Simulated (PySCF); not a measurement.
# C2H6BF3Te: NMR shieldings, spin-spin couplings

Aim: compute the NMR shieldings, spin-spin couplings of C2H6BF3Te (`C[Te+](C)[B-](F)(F)F`).

Computed with PySCF 2.14.0 and routines of our own; the level stands in each step. Atoms count from 0.

## 1. The starting structure

13 atoms, charge 0, multiplicity 1; geometry from: GFN2-xTB.

## 2. Optimising the geometry at PBE0-D3(BJ)/def2-SVP

What the job is given:

```
{"job": {"xc": "PBE0", "basis": "def2-SVP", "d3": "d3bj", "grid": 1, "maxiter": 30, "shake": 0.01, "kind": "geom"}, "charge": 0, "multiplicity": 1}
C     -1.615790    -0.866570    -0.022560
Te    -0.133190    -0.020980     1.270650
C      1.459080    -1.055320     0.269970
B      0.181300     1.944170    -0.149680
F      0.221910     1.343360    -1.373480
F     -0.970190     2.674020     0.044190
F      1.305110     2.505980     0.267670
H     -1.432740    -0.501710    -1.046910
H     -2.604130    -0.470500     0.323100
H     -1.614710    -1.927120     0.039590
H      2.394470    -0.819980     0.803700
H      1.305640    -2.121960     0.322320
H      1.509060    -0.700280    -0.758880
```

Command:

```sh
OMP_NUM_THREADS=1 python heavy_run.py task.json out
```

One launch serves the whole session: the jobs run in the order shown.

The program printed:

```text
step   0  E = -671.68763010  max force = 0.035479
step   1  E = -671.69032184  max force = 0.012519
step   2  E = -671.69139416  max force = 0.008450
step   3  E = -671.69177517  max force = 0.002561
step   4  E = -671.69188226  max force = 0.001171
step   5  E = -671.69192121  max force = 0.001151
step   6  E = -671.69196267  max force = 0.000807
step   7  E = -671.69200298  max force = 0.000537
step   8  E = -671.69204565  max force = 0.000931
step   9  E = -671.69207987  max force = 0.001098
step  10  E = -671.69210184  max force = 0.000711
step  11  E = -671.69211456  max force = 0.000746
step  12  E = -671.69212338  max force = 0.000800
step  13  E = -671.69212944  max force = 0.000692
step  14  E = -671.69213436  max force = 0.000437
optimisation converged
```

It took 2.4 min on 1 thread of Arm Neoverse V1, shared host; peak memory 0.61 GiB.

Step by step:

| step | energy from step 0 (eV) | largest force component (eV/Å) |
| --- | --- | --- |
| 0 | 0.0000 | 1.8244 |
| 1 | -0.0732 | 0.6438 |
| 2 | -0.1024 | 0.4345 |
| 3 | -0.1128 | 0.1317 |
| 4 | -0.1157 | 0.0602 |
| 5 | -0.1168 | 0.0592 |
| 6 | -0.1179 | 0.0415 |
| 7 | -0.1190 | 0.0276 |
| 8 | -0.1202 | 0.0479 |
| 9 | -0.1211 | 0.0565 |
| 10 | -0.1217 | 0.0366 |
| 11 | -0.1220 | 0.0384 |
| 12 | -0.1223 | 0.0411 |
| 13 | -0.1224 | 0.0356 |
| 14 | -0.1226 | 0.0225 |

Distances of close pairs at the start and the end, largest changes first:

| bond | before (Å) | after (Å) | change (Å) |
| --- | --- | --- | --- |
| Te1–B3 | 2.445 | 2.604 | +0.159 |
| B3–F5 | 1.377 | 1.341 | -0.036 |
| C0–H9 | 1.062 | 1.097 | +0.034 |
| C0–H8 | 1.119 | 1.098 | -0.022 |
| C2–H11 | 1.079 | 1.097 | +0.018 |
| B3–F4 | 1.364 | 1.350 | -0.014 |
| B3–F6 | 1.324 | 1.338 | +0.014 |
| C2–H12 | 1.090 | 1.097 | +0.008 |

The end geometry stands in the next job.

| at the end point | value |
| --- | --- |
| point group (found at 0.08 Å tolerance) | C1 |
| rotational constants (GHz, main isotopes) | 2.145, 1.033, 0.977 |
| dipole moment (D) | 3.92 |

## 3. NMR shieldings: PBE0/pcJ-1 Te:dyall-v2z, non-relativistic

What the job is given:

```
{"job": {"kind": "hnmr", "xc": "PBE0", "basis": {"default": "pcJ-1", "Te": "dyall-v2z"}, "rel": "nr"}, "charge": 0, "multiplicity": 1}
C     -1.685913    -0.703535     0.254030
Te     0.151146    -0.265245     1.263871
C      1.394672    -1.245393    -0.178344
B      0.314856     2.005427    -0.000022
F      0.183421     1.531836    -1.256839
F     -0.746647     2.641545     0.516512
F      1.531685     2.432833     0.357027
H     -1.570423    -0.395873    -0.792802
H     -2.469011    -0.100429     0.731614
H     -1.922877    -1.771092     0.337276
H      2.437662    -1.030862     0.088783
H      1.216159    -2.327309    -0.162097
H      1.165045    -0.810479    -1.159065
```

Level: PBE0/pcJ-1 Te:dyall-v2z GIAO NMR shielding, non-relativistic, Gaussian nuclei, gas phase.

The program printed:

```text
non-relativistic SCF
coarse grid: 54304 points
cycle   1  E = -7017.5735801204  dE = -2.179e+02  |g| = 8.045e+00  |ddm| = 3.694e+00
cycle   2  E = -7017.5448928810  dE =  2.869e-02  |g| = 2.628e+00  |ddm| = 1.606e+00
cycle   3  E = -7017.6658485842  dE = -1.210e-01  |g| = 1.463e+00  |ddm| = 1.818e+00
cycle   4  E = -7017.8854438185  dE = -2.196e-01  |g| = 2.530e-01  |ddm| = 1.010e+00
cycle   5  E = -7017.8961670660  dE = -1.072e-02  |g| = 5.021e-02  |ddm| = 2.040e-01
cycle   6  E = -7017.8966417043  dE = -4.746e-04  |g| = 1.311e-02  |ddm| = 4.423e-02
cycle   7  E = -7017.8966753598  dE = -3.366e-05  |g| = 3.957e-03  |ddm| = 1.068e-02
cycle   8  E = -7017.8966771891  dE = -1.829e-06  |g| = 6.380e-04  |ddm| = 2.842e-03
final grid: 114712 points
cycle   9  E = -7017.8967386129  dE = -8.016e-08  |g| = 9.414e-04  |ddm| = 2.094e-03
cycle  10  E = -7017.8967385433  dE =  6.963e-08  |g| = 1.199e-03  |ddm| = 1.751e-03
cycle  11  E = -7017.8967387359  dE = -1.927e-07  |g| = 1.026e-04  |ddm| = 8.821e-04
cycle  12  E = -7017.8967387373  dE = -1.375e-09  |g| = 6.009e-05  |ddm| = 1.234e-04
converged SCF energy = -7017.8967387373
check of the scalar solution
cycle   1  E = -7017.8967387373  dE = -7.018e+03  |FDS-SDF| = 6.009e-05
cycle   2  E = -7017.8967387371  dE =  1.883e-10  |FDS-SDF| = 6.920e-05
converged, E = -7017.8967387371

Field gradients (au) and densities at the nuclei (bohr^-3)
atom        Vxx        Vyy        Vzz        centre      nuclear mean
  0 C     -0.1043    -0.1289     0.2332        125.196        125.193
  1 Te     1.3237     5.6807    -7.0044      98274.579      97924.470
  2 C     -0.1000    -0.1331     0.2331        125.196        125.194
  3 B     -0.0816    -0.0956     0.1772         70.459         70.458
  4 F     -0.5084    -0.9955     1.5039        444.623        444.597
  5 F     -0.5404    -0.9854     1.5258        444.629        444.603
  6 F     -0.5427    -0.9838     1.5265        444.627        444.601
  7 H     -0.1388    -0.1454     0.2843          0.465          0.465
  8 H     -0.1382    -0.1490     0.2872          0.465          0.465
  9 H     -0.1423    -0.1481     0.2905          0.468          0.468
 10 H     -0.1386    -0.1491     0.2877          0.465          0.465
 11 H     -0.1423    -0.1483     0.2906          0.468          0.468
 12 H     -0.1387    -0.1447     0.2834          0.464          0.464

Core orbital energies (eV)
atom   shell        mean    spread
  1 Te 1s       -30489.415   0.000
  1 Te 2s        -4586.846   0.000
  1 Te 3s         -920.644   0.000
  1 Te 4s         -159.654   0.000
  1 Te 5s          -18.186   0.000
  1 Te 2p        -4301.697   0.045
  1 Te 3p         -801.039   0.129
  1 Te 4p         -117.897   0.320
  1 Te 3d         -579.568   0.108
  1 Te 4d          -47.032   0.339

Shielding tensors (ppm)
atom      isotropic    diamagn.    paramagn.     s11        s22        s33       span
  0 C       181.59      254.15      -72.56     167.86     183.83     193.09      25.23
  1 Te     3011.76     5368.97    -2357.21    2679.28    2734.83    3621.18     941.90
  2 C       181.55      254.11      -72.57     167.89     183.56     193.19      25.30
  3 B        96.28      189.00      -92.72      89.51      97.07     102.26      12.75
  4 F       307.59      472.15     -164.56     225.55     329.40     367.84     142.29
  5 F       292.76      469.32     -176.56     201.95     309.23     367.10     165.16
  6 F       291.08      468.59     -177.51     198.64     308.50     366.09     167.45
  7 H        29.71       31.02       -1.31      22.81      28.44      37.89      15.08
  8 H        30.12       30.25       -0.13      23.69      26.31      40.34      16.65
  9 H        29.87       30.23       -0.35      22.80      26.62      40.21      17.41
 10 H        30.18       30.18        0.00      23.78      26.16      40.58      16.80
 11 H        29.93       30.25       -0.33      22.92      26.67      40.19      17.26
 12 H        29.63       30.86       -1.23      22.44      28.70      37.74      15.30
```

Run time: 2.1 min. Hardware: 1 thread of Arm Neoverse V1, shared host; peak memory 1.6 GiB.

Orbitals, density, ELF and potential are computed afterwards from the orbital file.

Frontier orbitals at PBE0/dyall-v2z+pcJ-1, with the share of their density that lies nearest to each atom:

| orbital | energy (eV) | lies on |
| --- | --- | --- |
| HOMO | -7.09 | Te1 64 %; B3 10 % |
| LUMO | -1.01 | Te1 51 %; C0, C2 about 10 % each |

ELF in a plane through or near 8 of the atoms.

Values, 10 rows by 14 columns:
```
0.00 0.00 0.00 0.00 0.00 0.00 0.00 0.00 0.00 0.00 0.00 0.00 0.00 0.00
0.00 0.00 0.00 0.00 0.00 0.00 0.00 0.00 0.00 0.00 0.00 0.00 0.00 0.00
0.00 0.00 0.00 0.06 0.13 0.01 0.00 0.68 0.99 0.85 0.05 0.00 0.00 0.00
0.00 0.00 0.28 0.82 0.87 0.29 0.01 0.35 0.96 0.70 0.73 0.34 0.00 0.00
0.00 0.00 0.05 0.45 0.61 0.30 0.55 0.50 0.82 0.79 0.99 0.79 0.00 0.00
0.00 0.00 0.46 0.79 0.74 0.37 0.70 0.27 0.36 0.08 0.01 0.00 0.00 0.00
0.00 0.00 0.33 0.80 0.78 0.02 0.17 0.67 0.62 0.87 0.68 0.00 0.00 0.00
0.00 0.00 0.00 0.03 0.02 0.04 0.95 1.00 0.70 0.99 0.97 0.01 0.00 0.00
0.00 0.00 0.00 0.00 0.00 0.01 0.70 0.87 0.08 0.04 0.01 0.00 0.00 0.00
0.00 0.00 0.00 0.00 0.00 0.00 0.00 0.00 0.00 0.00 0.00 0.00 0.00 0.00
```
The map spans 10.5 Å across and 10.3 Å up, centred on the molecule. Atoms in the plane (x, y in Å): C0 (0.7, -1.7), C2 (1.3, 1.4), F5 (-2.7, -0.8), F6 (-2.4, 1.5), H8 (0.0, -2.5), H9 (1.7, -2.0), H10 (1.1, 2.4), H11 (2.3, 1.2).

On the surface of density 0.002 e/bohr³ the electrostatic potential runs from -1.14 V near F6 to 1.38 V near H10.

## 4. Spin-spin couplings: PBE0/pcJ-1 Te:dyall-v2z, non-relativistic

The job, as its differences from that of step 3:

```diff
@@ -1,2 +1,2 @@
-{"job": {"kind": "hnmr", "xc": "PBE0", "basis": {"default": "pcJ-1", "Te": "dyall-v2z"}, "rel": "nr"}, "charge": 0, "multiplicity": 1}
+{"job": {"kind": "hj", "xc": "PBE0", "basis": {"default": "pcJ-1", "Te": "dyall-v2z"}, "rel": "nr", "atoms": [1]}, "charge": 0, "multiplicity": 1}
 C     -1.685913    -0.703535     0.254030
```

Method: PBE0/pcJ-1 Te:dyall-v2z indirect spin-spin coupling, non-relativistic, Gaussian nuclei, gas phase.

The program printed:

```text
non-relativistic SCF
coarse grid: 54304 points
cycle   1  E = -7017.5735801204  dE = -2.179e+02  |g| = 8.045e+00  |ddm| = 3.694e+00
cycle   2  E = -7017.5448928810  dE =  2.869e-02  |g| = 2.628e+00  |ddm| = 1.606e+00
cycle   3  E = -7017.6658485842  dE = -1.210e-01  |g| = 1.463e+00  |ddm| = 1.818e+00
cycle   4  E = -7017.8854438185  dE = -2.196e-01  |g| = 2.530e-01  |ddm| = 1.010e+00
cycle   5  E = -7017.8961670660  dE = -1.072e-02  |g| = 5.021e-02  |ddm| = 2.040e-01
cycle   6  E = -7017.8966417043  dE = -4.746e-04  |g| = 1.311e-02  |ddm| = 4.423e-02
cycle   7  E = -7017.8966753598  dE = -3.366e-05  |g| = 3.957e-03  |ddm| = 1.068e-02
cycle   8  E = -7017.8966771891  dE = -1.829e-06  |g| = 6.380e-04  |ddm| = 2.842e-03
final grid: 114712 points
cycle   9  E = -7017.8967386129  dE = -8.016e-08  |g| = 9.414e-04  |ddm| = 2.094e-03
cycle  10  E = -7017.8967385433  dE =  6.963e-08  |g| = 1.199e-03  |ddm| = 1.751e-03
cycle  11  E = -7017.8967387359  dE = -1.927e-07  |g| = 1.026e-04  |ddm| = 8.821e-04
cycle  12  E = -7017.8967387373  dE = -1.375e-09  |g| = 6.009e-05  |ddm| = 1.234e-04
converged SCF energy = -7017.8967387373
two-component SCF
cycle   1  E = -7017.8967387373  dE = -7.018e+03  |FDS-SDF| = 6.009e-05
cycle   2  E = -7017.8967387372  dE =  8.367e-11  |FDS-SDF| = 6.920e-05
converged, E = -7017.8967387372

Indirect spin-spin couplings
  i        j     bonds      J/Hz   K/1e19 T2/J   anisotropy/Hz
  1 125Te   0  13C    1      122.00     -126.94      -277.5
  1 125Te   2  13C    1      122.48     -127.44      -277.7
  1 125Te   3  11B    1      -14.05       11.46      -110.0
  1 125Te   4  19F    2     -144.07       40.05      -388.8
  1 125Te   5  19F    2     -326.80       90.85      -567.0
  1 125Te   6  19F    2     -346.87       96.43      -604.2
  1 125Te   7   1H    2        6.41       -1.68       -31.8
  1 125Te   8   1H    2      -56.39       14.76        47.2
  1 125Te   9   1H    2       -5.44        1.42        35.0
  1 125Te  10   1H    2      -59.20       15.49        47.4
  1 125Te  11   1H    2       -3.74        0.98        33.8
  1 125Te  12   1H    2        6.86       -1.79        31.5
```

Wall time 3.9 min (1 thread of Arm Neoverse V1, shared host); peak memory 1.4 GiB.

## 5. NMR shieldings: PBE0/pcJ-1 Te:dyall-v2z, spin-free

The job, as its differences from that of step 4:

```diff
@@ -1,2 +1,2 @@
-{"job": {"kind": "hj", "xc": "PBE0", "basis": {"default": "pcJ-1", "Te": "dyall-v2z"}, "rel": "nr", "atoms": [1]}, "charge": 0, "multiplicity": 1}
+{"job": {"kind": "hnmr", "xc": "PBE0", "basis": {"default": "pcJ-1", "Te": "dyall-v2z"}, "rel": "sf"}, "charge": 0, "multiplicity": 1}
 C     -1.685913    -0.703535     0.254030
```

Method: PBE0/pcJ-1 Te:dyall-v2z GIAO NMR shielding, spin-free X2C, Gaussian nuclei, gas phase.

The program printed:

```text
spin-free SCF
coarse grid: 54304 points
cycle   1  E = -7197.6389095177  dE =  1.488e-01  |g| = 8.216e-01  |ddm| = 2.999e+00
cycle   2  E = -7197.5588406789  dE =  8.007e-02  |g| = 1.123e+00  |ddm| = 9.911e-01
cycle   3  E = -7197.7406127391  dE = -1.818e-01  |g| = 4.935e-02  |ddm| = 5.624e-01
cycle   4  E = -7197.7408478308  dE = -2.351e-04  |g| = 3.467e-02  |ddm| = 7.508e-02
cycle   5  E = -7197.7409631087  dE = -1.153e-04  |g| = 5.210e-03  |ddm| = 2.909e-02
cycle   6  E = -7197.7409672948  dE = -4.186e-06  |g| = 2.069e-03  |ddm| = 4.415e-03
final grid: 114712 points
cycle   7  E = -7197.7415419916  dE = -2.426e-06  |g| = 3.991e-03  |ddm| = 3.780e-03
cycle   8  E = -7197.7415398611  dE =  2.131e-06  |g| = 4.429e-03  |ddm| = 5.138e-03
cycle   9  E = -7197.7415437084  dE = -3.847e-06  |g| = 7.779e-04  |ddm| = 3.639e-03
cycle  10  E = -7197.7415438178  dE = -1.094e-07  |g| = 1.621e-04  |ddm| = 5.804e-04
cycle  11  E = -7197.7415438211  dE = -3.301e-09  |g| = 2.002e-05  |ddm| = 9.216e-05
converged SCF energy = -7197.7415438211
check of the scalar solution
cycle   1  E = -7197.7415438211  dE = -7.198e+03  |FDS-SDF| = 2.002e-05
cycle   2  E = -7197.7415438211  dE = -8.367e-11  |FDS-SDF| = 2.269e-05
converged, E = -7197.7415438211

Field gradients (au) and densities at the nuclei (bohr^-3)
atom        Vxx        Vyy        Vzz        centre      nuclear mean
  0 C     -0.1086    -0.1336     0.2422        125.773        125.771
  1 Te     1.8186     6.3706    -8.1892     224746.482     217935.361
  2 C     -0.1043    -0.1378     0.2421        125.774        125.771
  3 B     -0.0825    -0.0957     0.1782         70.678         70.677
  4 F     -0.5114    -1.0003     1.5117        449.373        449.354
  5 F     -0.5373    -0.9924     1.5297        449.379        449.359
  6 F     -0.5382    -0.9915     1.5297        449.377        449.358
  7 H     -0.1390    -0.1453     0.2842          0.465          0.465
  8 H     -0.1383    -0.1489     0.2873          0.465          0.465
  9 H     -0.1424    -0.1480     0.2904          0.468          0.468
 10 H     -0.1387    -0.1491     0.2878          0.466          0.466
 11 H     -0.1424    -0.1482     0.2905          0.468          0.468
 12 H     -0.1388    -0.1445     0.2833          0.465          0.465
without picture change
  1 Te                          -8.9030                    485660.839

Core orbital energies (eV)
atom   shell        mean    spread
  1 Te 1s       -31667.581   0.000
  1 Te 2s        -4881.064   0.000
  1 Te 3s         -982.250   0.000
  1 Te 4s         -171.833   0.000
  1 Te 5s          -18.930   0.000
  1 Te 2p        -4383.143   0.044
  1 Te 3p         -818.967   0.129
  1 Te 4p         -120.524   0.320
  1 Te 3d         -570.701   0.111
  1 Te 4d          -44.898   0.353

Shielding tensors (ppm)
atom      isotropic    diamagn.    paramagn.     s11        s22        s33       span
  0 C       177.72      254.07      -76.35     162.18     178.25     192.75      30.57
  1 Te     2947.99     5420.76    -2472.77    2606.03    2672.77    3565.16     959.14
  2 C       177.67      254.03      -76.35     162.16     178.02     192.85      30.69
  3 B        96.02      189.17      -93.14      89.31      96.82     101.94      12.63
  4 F       308.42      472.29     -163.87     225.94     331.45     367.86     141.92
  5 F       294.41      469.43     -175.02     203.08     312.87     367.27     164.18
  6 F       292.75      468.71     -175.95     199.87     312.11     366.27     166.39
  7 H        29.62       31.08       -1.46      22.90      28.37      37.60      14.69
  8 H        30.04       30.25       -0.21      23.79      26.27      40.06      16.27
  9 H        29.78       30.21       -0.43      22.91      26.56      39.88      16.97
 10 H        30.10       30.17       -0.07      23.90      26.11      40.30      16.40
 11 H        29.83       30.24       -0.41      23.03      26.61      39.86      16.83
 12 H        29.54       30.91       -1.38      22.53      28.64      37.44      14.91
```

It took 2.2 min on 1 thread of Arm Neoverse V1, shared host; peak memory 1.7 GiB.

## 6. Shieldings side by side

| run | Te1 | C2 | C0 | F6 | F5 | F4 | B3 | time |
| --- | --- | --- | --- | --- | --- | --- | --- | --- |
| step 3, PBE0/pcJ-1 Te:dyall-v2z, non-relativistic | 3011.8 | 181.5 | 181.6 | 291.1 | 292.8 | 307.6 | 96.3 | 2.1 min |
| step 5, PBE0/pcJ-1 Te:dyall-v2z, spin-free | 2948.0 | 177.7 | 177.7 | 292.8 | 294.4 | 308.4 | 96.0 | 2.2 min |

## 7. Outcome

| quantity | value |
| --- | --- |
| point group | C1 |
| rotational constants (main isotopes) | 2.15, 1.03, 0.98 GHz |
| shieldings (step 3, PBE0/pcJ-1 Te:dyall-v2z, non-relativistic) | C0 181.6, Te1 3011.8, C2 181.5, B3 96.3, F4 307.6, F5 292.8, F6 291.1 ppm |
| surface potential, least and greatest | -1.14 V and 1.38 V |
| largest reduced coupling (step 4, PBE0/pcJ-1 Te:dyall-v2z, non-relativistic) | Te1–C2: J = 122.5 Hz, K = -127·10¹⁹ T²/J |
| shieldings (step 5, PBE0/pcJ-1 Te:dyall-v2z, spin-free) | C0 177.7, Te1 2948.0, C2 177.7, B3 96.0, F4 308.4, F5 294.4, F6 292.8 ppm |

In words: Over 14 steps the energy fell by 0.123 eV; of the close pairs, Te1–B3 changed most, 2.445 to 2.604 Å. No frequency check was run at this level, so the end point may be a saddle. In step 3, Te1 has the widest tensor, 942 ppm. At PBE0/dyall-v2z+pcJ-1, counted by nearest atom on the grid, the HOMO lies on Te1 64 %; B3 10 %, the LUMO on Te1 51 %; C0, C2 about 10 % each. Couplings to heavy atoms from non-relativistic runs lack large relativistic terms. Te1 moves most between the runs, by 64 ppm; the labels say what changes from run to run. No run holds spin-orbit coupling, which is large for shieldings at and beside heavy atoms.
